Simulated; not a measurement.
# Sr3Al2O: from a guess to a relaxed structure, part 4 of 4

The task: take a trial cell of Sr3Al2O to zero force and stress.

DFT PBE, scalar-relativistic, plane waves, PAW. The steps go on from the part before.

### 7 Changing settings: eigensolver.kind davidson

Input file input.yaml:

```yaml
crystal:
  lattice:
    - [6.3252747384, 0.0, 0.0]
    - [0.0, 6.3252747384, 0.0]
    - [0.0, 0.0, 6.1257099596]
  atoms:
    - { symbol: Sr, position: [0.5, 0.5, 0.5] }
    - { symbol: Sr, position: [0.0, 0.0, 0.0] }
    - { symbol: Sr, position: [0.0, 0.0, 0.5] }
    - { symbol: Al, position: [0.0, 0.5, 0.5] }
    - { symbol: Al, position: [0.5, 0.0, 0.5] }
    - { symbol: O, position: [0.5, 0.5, 0.0], spin: 0.83 }
basis:
  ecutwfc: 420
kpoints:
  mp_grid: { grid: [6, 6, 6] }
hamiltonian:
  xc: pbe
scf:
  occupations: { method: gaussian, width: 0.1 }
  eigensolver: { kind: davidson }
output:
  forces: true
  eigenvalues: true
  stress: true
magnetization:
  spin_polarized: true
```

Command:

```bash
dft run input.yaml --threads 1 --pin off --max-ram 2560MiB --backend cpu --events-out ev --progress --plain --runs-dir out
```

What it wrote:

```text
Warning: RAYON_NUM_THREADS=1 ignored (pool sized by the plan → 1); use --threads N
Engine: dft, x86_64-unknown-linux-gnu
Pseudopotentials: kind: paw
Pseudopotential: Sr, paw, valence charge 10, recommended cutoff 420 eV (normal), Sr.paw
Pseudopotential: Al, paw, valence charge 3, recommended cutoff 420 eV (normal), Al.paw
Pseudopotential: O, paw, valence charge 6, recommended cutoff 420 eV (normal), O.paw
Functional definition: PBE
  parameter kappa = 0.804
  parameter beta = 0.06672455060314922
  exchange = pbe_x(kappa = kappa, mu = beta*pi^2/3)
  correlation = pbe_c(beta = beta)
Crystal: 6 atoms, lattice volume = 245.084 Å³
Basis set: ecut = 420 eV, 4833 PW (Γ), exchange–correlation on 90×90×90 points (8 copies of the dense FFT grid, shifted against one another)
Bands: 28, of which v1, the nominal top of the filled ones, is band 21 counted from 1 (20 counted from 0)
Symmetry: 16 space group operations
Space group: P4/mmm (ITA 123), of the structure as read, at distance tolerance 6.3e-5 Å
Magnetic group: BNS 123.339 (UNI 999), of the structure as read, at distance tolerance 6.3e-5 Å
k-points: 40 of 216
Non-local potential: Sr, projectors of the file, l = 0: 3, l = 1: 2, l = 2: 2
Non-local potential: Al, projectors of the file, l = 0: 2, l = 1: 2, l = 2: 1
Non-local potential: O, projectors of the file, l = 0: 2, l = 1: 2, l = 2: 1
PAW form: soft (Blöchl's): semilocal exchange-correlation on the pseudo side does not see the compensation charge
PAW one-centre angular grid: Sr, 110 points (default); XC on 64 Gauss nodes
PAW one-centre angular grid: Al, 110 points (default); XC on 64 Gauss nodes
PAW one-centre angular grid: O, 110 points (default); XC on 64 Gauss nodes
Initial density: superposition of atomic densities (chi_scale 0.1, normalization cell, long waves kept (reshape's long-wave potential 0.23 eV rms))
Starting moments: Σ|m| = 0.83 μB on 1 of 6 sites
Initial wavefunctions: pseudopotential atomic-orbital guess
Functional: x = pbe(κ = 0.804, μ = 0.2195149727645171), c = pbe(β = 0.06672455060314922)
SCF iter   1: F=—  HF=-12298.105461 eV  |F-HF|=—  |Δ(HF+E_count)|=         —  Δρ=1.16e-1 (↑1.16e-1 ↓8.45e-2)  dr2=2.37e2  dr2_m=5.93e-1  M=-0.031 μB ∫|m|=0.060 μB  β_m=0.30  ethr=1.00e-1  ⟨swp⟩=8.2  Hψ=8684  notcnv=0
preconditioner: auto → Kerker (q_TF=auto, 2.033 Å⁻¹)  [metal: Δε(μ)=0.022 eV  Ē_g=4.638 eV  σ=0.100 eV  W_gap=0.12  n_scr=30 (ndim 8)  ℏωp=10.1 eV  f_vac=0.000  D(μ)=3.48/eV (n_scr^D=18)]
spin=Collinear: Kerker preconditioning applied to the charge; magnetization (m = ρ↑ − ρ↓) channel mixes plain (no charge-response kernel on spin).
SCF iter   2: F=—  HF=-12271.318398 eV  |F-HF|=—  |Δ(HF+E_count)|=    2.68e1  Δρ=4.96e-2 (↑3.72e-2 ↓4.96e-2)  dr2=1.93e1  dr2_m=1.13e-1  M=0.093 μB ∫|m|=0.311 μB  β_m=0.30  ethr=1.00e-1  ⟨swp⟩=4.9  Hψ=6126  notcnv=0
SCF iter   3: F=—  HF=-12268.832530 eV  |F-HF|=—  |Δ(HF+E_count)|=    2.49e0  Δρ=1.90e-2 (↑9.44e-3 ↓1.90e-2)  dr2=4.32e0  dr2_m=2.03e-1  M=0.752 μB ∫|m|=0.989 μB  β_m=1.00  ethr=4.60e-2  ⟨swp⟩=3.2  Hψ=4756  notcnv=0
SCF iter   4: F=—  HF=-12268.589118 eV  |F-HF|=—  |Δ(HF+E_count)|=   2.43e-1  Δρ=2.01e-2 (↑7.85e-3 ↓2.01e-2)  dr2=2.61e0  dr2_m=9.82e-2  M=0.476 μB ∫|m|=0.657 μB  β_m=0.30  ethr=1.03e-2  ⟨swp⟩=3.5  Hψ=4663  notcnv=0  defer=25
SCF iter   5: F=—  HF=-12268.572274 eV  |F-HF|=—  |Δ(HF+E_count)|=   1.68e-2  Δρ=2.68e-2 (↑8.74e-3 ↓2.68e-2)  dr2=5.74e0  dr2_m=2.08e-1  M=1.106 μB ∫|m|=1.468 μB  β_m=1.00  ethr=6.23e-3  ⟨swp⟩=4.6  Hψ=5342  notcnv=0  defer=25
SCF iter   6: F=—  HF=-12268.427331 eV  |F-HF|=—  |Δ(HF+E_count)|=   1.45e-1  Δρ=2.40e-2 (↑3.41e-3 ↓2.40e-2)  dr2=2.27e0  dr2_m=3.18e-1  M=0.527 μB ∫|m|=0.812 μB  β_m=0.30  ethr=6.23e-3  ⟨swp⟩=3.5  Hψ=4831  notcnv=0  defer=5
SCF iter   7: F=—  HF=-12268.413649 eV  |F-HF|=—  |Δ(HF+E_count)|=   1.37e-2  Δρ=1.56e-2 (↑2.01e-3 ↓1.56e-2)  dr2=1.27e0  dr2_m=1.32e-1  M=0.597 μB ∫|m|=0.837 μB  β_m=0.30  ethr=5.40e-3  ⟨swp⟩=2.2  Hψ=4493  notcnv=0  defer=5
iter 8 solved again at ethr=1.09e-4 eV; its pass at ethr=3.02e-3 eV (dr2=4.59e-2 eV) is discarded
SCF iter   8: F=—  HF=-12268.385390 eV  |F-HF|=—  |Δ(HF+E_count)|=   2.83e-2  Δρ=2.81e-3 (↑1.50e-3 ↓2.81e-3)  dr2=3.94e-2  dr2_m=5.34e-3  M=0.812 μB ∫|m|=1.029 μB  β_m=1.00  ethr=1.09e-4  ⟨swp⟩=5.7  Hψ=10440  notcnv=0  defer=52
eigensolver tolerance schedule: the retry pair's looser diagonalisation over-reported the residual by 0.17 of it (diagonalisation noise at 0.17 of the residual, at the tolerance the schedule requests for it); recorded, not acted on — ethr = c·dr2/N_el stays at c = 1.0e-1
SCF iter   9: F=—  HF=-12268.400698 eV  |F-HF|=—  |Δ(HF+E_count)|=   1.53e-2  Δρ=5.00e-3 (↑1.25e-3 ↓5.00e-3)  dr2=1.26e-1  dr2_m=1.08e-2  M=0.998 μB ∫|m|=1.187 μB  β_m=1.00  ethr=9.37e-5  ⟨swp⟩=3.7  Hψ=4574  notcnv=0  defer=34
SCF iter  10: F=—  HF=-12268.398721 eV  |F-HF|=—  |Δ(HF+E_count)|=   1.98e-3  Δρ=2.08e-3 (↑1.04e-3 ↓2.08e-3)  dr2=4.79e-2  dr2_m=9.70e-4  M=1.087 μB ∫|m|=1.269 μB  β_m=1.00  ethr=9.37e-5  ⟨swp⟩=2.9  Hψ=4316  notcnv=0  defer=24
SCF iter  11: F=—  HF=-12268.400253 eV  |F-HF|=—  |Δ(HF+E_count)|=   1.53e-3  Δρ=9.46e-4 (↑9.46e-4 ↓6.68e-4)  dr2=1.34e-2  dr2_m=1.38e-4  M=1.142 μB ∫|m|=1.316 μB  β_m=0.30  ethr=9.37e-5  ⟨swp⟩=2.4  Hψ=4074  notcnv=0  defer=16
Mixer restart at iter 11: flushing history
spin-set hold released at iteration 11 (site moments contracting): the magnetisation degrees of freedom join the quasi-Newton model from the next iteration; the mixer history was flushed
SCF iter  12: F=—  HF=-12268.403779 eV  |F-HF|=—  |Δ(HF+E_count)|=   3.53e-3  Δρ=2.60e-3 (↑4.01e-4 ↓2.60e-3)  dr2=2.53e-2  dr2_m=3.73e-3  M=1.109 μB ∫|m|=1.289 μB  β_m=0.22  ethr=3.19e-5  ⟨swp⟩=3.6  Hψ=4354  notcnv=0  defer=12
SCF iter  13: F=—  HF=-12268.402889 eV  |F-HF|=—  |Δ(HF+E_count)|=   8.90e-4  Δρ=5.75e-4 (↑4.33e-4 ↓5.75e-4)  dr2=2.64e-4  dr2_m=5.02e-4  M=1.145 μB ∫|m|=1.320 μB  β_m=0.23  ethr=3.19e-5  ⟨swp⟩=2.5  Hψ=4084  notcnv=0  defer=7
SCF iter  14: F=—  HF=-12268.405139 eV  |F-HF|=—  |Δ(HF+E_count)|=   2.25e-3  Δρ=3.45e-4 (↑3.45e-4 ↓2.57e-4)  dr2=1.10e-3  dr2_m=9.41e-5  M=1.190 μB ∫|m|=1.363 μB  β_m=0.54  ethr=6.28e-7  ⟨swp⟩=5.6  Hψ=5758  notcnv=0  defer=4
SCF iter  15: F=—  HF=-12268.406676 eV  |F-HF|=—  |Δ(HF+E_count)|=   1.54e-3  Δρ=5.21e-4 (↑1.91e-4 ↓5.21e-4)  dr2=1.68e-3  dr2_m=1.35e-4  M=1.261 μB ∫|m|=1.425 μB  β_m=0.77  ethr=6.28e-7  ⟨swp⟩=4.5  Hψ=5482  notcnv=0  defer=5
SCF iter  16: F=—  HF=-12268.407328 eV  |F-HF|=—  |Δ(HF+E_count)|=   6.52e-4  Δρ=4.88e-4 (↑1.86e-4 ↓4.88e-4)  dr2=1.62e-3  dr2_m=9.05e-5  M=1.341 μB ∫|m|=1.495 μB  β_m=0.57  ethr=6.28e-7  ⟨swp⟩=4.2  Hψ=5140  notcnv=0  defer=5
SCF iter  17: F=—  HF=-12268.407793 eV  |F-HF|=—  |Δ(HF+E_count)|=   4.65e-4  Δρ=1.69e-4 (↑1.24e-4 ↓1.69e-4)  dr2=2.84e-4  dr2_m=1.46e-5  M=1.445 μB ∫|m|=1.589 μB  β_m=0.87  ethr=6.28e-7  ⟨swp⟩=4.8  Hψ=5499  notcnv=0  defer=4
SCF iter  18: F=—  HF=-12268.408031 eV  |F-HF|=—  |Δ(HF+E_count)|=   2.37e-4  Δρ=8.26e-5 (↑7.05e-5 ↓8.26e-5)  dr2=1.76e-5  dr2_m=1.05e-5  M=1.562 μB ∫|m|=1.698 μB  β_m=0.94  ethr=6.28e-7  ⟨swp⟩=5.1  Hψ=5782  notcnv=0  defer=3
SCF iter  19: F=—  HF=-12268.408045 eV  |F-HF|=—  |Δ(HF+E_count)|=   1.42e-5  Δρ=6.33e-5 (↑2.92e-5 ↓6.33e-5)  dr2=9.89e-6  dr2_m=3.44e-6  M=1.564 μB ∫|m|=1.702 μB  β_m=0.97  ethr=4.18e-8  ⟨swp⟩=4.7  Hψ=5470  notcnv=0  defer=3
SCF iter  20: F=—  HF=-12268.408047 eV  |F-HF|=—  |Δ(HF+E_count)|=   2.73e-6  Δρ=3.80e-5 (↑1.14e-5 ↓3.80e-5)  dr2=7.04e-6  dr2_m=1.07e-6  M=1.566 μB ∫|m|=1.704 μB  β_m=0.98  ethr=2.35e-8  ⟨swp⟩=3.6  Hψ=4592  notcnv=0
SCF iter  21: F=—  HF=-12268.408049 eV  |F-HF|=—  |Δ(HF+E_count)|=   1.91e-6  Δρ=1.74e-5 (↑5.52e-6 ↓1.74e-5)  dr2=2.37e-6  dr2_m=1.03e-7  M=1.577 μB ∫|m|=1.714 μB  β_m=0.88  ethr=1.68e-8  ⟨swp⟩=4.2  Hψ=4947  notcnv=0  defer=1
SCF iter  22: F=—  HF=-12268.408049 eV  |F-HF|=—  |Δ(HF+E_count)|=   2.60e-8  Δρ=4.24e-6 (↑1.20e-6 ↓4.24e-6)  dr2=5.71e-8  dr2_m=1.33e-8  M=1.576 μB ∫|m|=1.713 μB  β_m=0.94  ethr=5.63e-9  ⟨swp⟩=2.7  Hψ=4097  notcnv=0  defer=1
SCF iter  23: F=-12268.408049 eV  HF=-12268.408049 eV  |F-HF|=1.23e-9  |Δ(HF+E_count)|=   4.01e-8  Δρ=8.04e-7 (↑6.80e-7 ↓8.04e-7)  dr2=5.36e-9  dr2_m=3.98e-10  M=1.576 μB ∫|m|=1.714 μB  ethr=1.36e-10  ⟨swp⟩=5.2  Hψ=5889  notcnv=0
SCF 1 converged in 23 iterations: F = -12268.408049 eV  dr2 = 5.36e-9
  Residual-converged pass: ⟨swp⟩=3.1  Hψ=4913  notcnv=0  max |occ|·‖R‖ = 6.7e-6 eV (tolerance 6.7e-6 eV)  dr2=5.40e-9  dr2_m=4.50e-10  dr2_onsite=3.87e-10  max |Δocc| = 4.4e-8
the search or the solves at the SCF's close seem to have found levels that the self-consistency loop had missed (the run counts 5). By its estimate they hold under 1e-12 electrons; where the run keeps them, the occupations were computed again with them
SCF converged after 23 iterations
Magnetization: 1.5762 μB (21.7881 up, 20.2119 down)
Absolute magnetization: 1.7138 μB (∫|ρ↑−ρ↓|, with the PAW one-centre terms)
Spin contamination: 0.1283 ħ² per cell (⟨S²⟩ above its minimum at these occupations)
Per-site moments (μB) at R_I (Å): [(-0.004781069810665624, 1.2634276791675), (0.06798524278451307, 1.2634276791675), (0.08630057967872268, 1.2634276791675), (0.08267046231632431, 1.304587914795), (0.08267046231632418, 1.304587914795), (0.8487968912811938, 1.2634276791675)]
Free energy (F): -12268.408049 eV
Harris-Foulkes:  -12268.408049 eV  (|F-HF|=1.23e-9)
Internal energy: -12268.366849 eV  (E = F + TS)
E sigma→0 (E₀):  -12268.387449 eV
Entropy (-TS):   -0.041200 eV (-6.867 meV/atom)
Fermi energy:    3.246575 eV
--- Per-component energies (eV) ---
  E_band       = -463.268375
  E_kinetic    = 936.991305
  E_local      = -3079.178718  (includes V_loc(G=0)·N_el)
  E_nonlocal   = 678.158013
  E_hartree    = 893.771402
  E_xc         = -662.568999
  E_vxc        = -623.759461  (∫ρ·V_xc dr)
  E_paw        = -9175.216940  (= ΣΔE_a)
  E_vpaw       = -163.025671  (= ΣTr[D̂ρ^β])
  E_aug_tail   = 0.002260  (compensation charges beyond the density's cutoff)
  E_ewald      = -1860.325172
  E_smearing   = -0.041200  (= −TS)
  E_closure    = -0.000000  (closes the sum)
  Σ components = -12268.408049   (vs F -12268.408049, Δ=0.00e0)
--- Forces (eV/Å), atoms counted from 1 ---
  atom   1  Sr    -0.00000000    -0.00000000     0.00000000
  atom   2  Sr    -0.00000000    -0.00000000     0.00000000
  atom   3  Sr    -0.00000000    -0.00000000     0.00000000
  atom   4  Al     0.00000000    -0.00000000     0.00000000
  atom   5  Al    -0.00000000     0.00000000     0.00000000
  atom   6  O     -0.00000000    -0.00000000     0.00000000
  max |Σ_I F_I| component: 1.06e-29 eV/Å
--- Stress (GPa, compression-positive) ---
       -0.002130       0.000000       0.000000
        0.000000      -0.002130       0.000000
        0.000000       0.000000       0.011031
  P = ⅓ Tr σ = 0.0023 GPa (0.023 kbar)
--- Band table (eV; the first three rows and the last of 80) ---
  k-point 0 ↑: bands = ["-33.9567", "-32.4843", "-31.9704", "-16.5609", "-15.8441", "-15.8441", "-14.4888", "-14.4888", "-14.4122", "-14.0825", "-14.0825", "-13.8042", "-12.6990", "-2.0655", "-0.9010", "1.6891", "1.6891", "1.9847", "2.7487", "3.1491", "3.1491", "3.5561", "3.5561", "3.6873", "4.1165", "4.7801", "4.9421", "5.3230"]
  k-point 1 ↑: bands = ["-33.9548", "-32.4873", "-31.9704", "-16.4791", "-15.8417", "-15.8417", "-14.5242", "-14.4924", "-14.4924", "-14.0825", "-14.0825", "-13.8216", "-12.6758", "-2.0390", "-0.8868", "1.6903", "1.6903", "1.9189", "2.7281", "3.0489", "3.0489", "3.6451", "3.7989", "3.7989", "4.1590", "4.5164", "5.3087", "5.3087"]
  k-point 2 ↑: bands = ["-33.9510", "-32.4933", "-31.9704", "-16.2820", "-15.8369", "-15.8369", "-14.7807", "-14.4995", "-14.4995", "-14.0824", "-14.0824", "-13.8546", "-12.6313", "-1.9862", "-0.8577", "1.6925", "1.6925", "1.8280", "2.3649", "2.9443", "2.9443", "4.0634", "4.2547", "4.2906", "4.2906", "4.4379", "5.2467", "5.2467"]
  k-point 39 ↓: bands = ["-33.9090", "-32.4402", "-31.9743", "-16.0694", "-15.7951", "-15.7951", "-14.8518", "-14.4480", "-14.4480", "-14.0851", "-14.0851", "-13.8475", "-11.2950", "-0.5854", "-0.5854", "1.5397", "1.5482", "2.4168", "2.4168", "2.6501", "3.7624", "3.8816", "3.8816", "3.9755", "4.0639", "5.4530", "5.6832", "5.6832"]
```

Wall time 2.5 min (1 thread of Intel Xeon at 2.50GHz (Skylake/Cascade Lake), shared host); peak memory 0.66 GiB.

```
    run     ending  energy change  pressure (GPa)  gap (eV)  abs. moment (μB)  force (eV/Å)  cycles     time
 step 6  converged              0             0.0      0.00              1.71          0.00       -   10 min
variant  converged   0.0 meV/atom             0.0      0.00              1.71          0.00      23  2.5 min
```

With the changed solver the energy agrees within 0.5 meV/atom.

### 8 Outcome

This closing draws on all 4 parts. Changes of volume or cell count from the first structure of part 1.

```
                                                              quantity                                                                      value
                                symmetry at the end (tolerance 0.05 Å)                                               space group P4/mmm (No. 123)
                                                     conventional cell  a = 6.325 Å, b = 6.325 Å, c = 6.126 Å, α = 90.00°, β = 90.00°, γ = 90.00°
                                                                volume                                                              40.85 Å³/atom
energy over the elements (uncorrected; H, N, O, F and Cl as molecules)                                                              +0.71 eV/atom
                                                       gap on the mesh                                                               none (metal)
                                                          total moment                                                               1.58 μB/cell
```

In words: The space group P4/mmm (No. 123) is kept, and the volume per atom grows by 68.5 % from the first guess. With a positive formation energy it can't be a ground state. No finished test with a distortion of lower symmetry is shown, so the end may be a saddle point. Other magnetic orders were not searched.
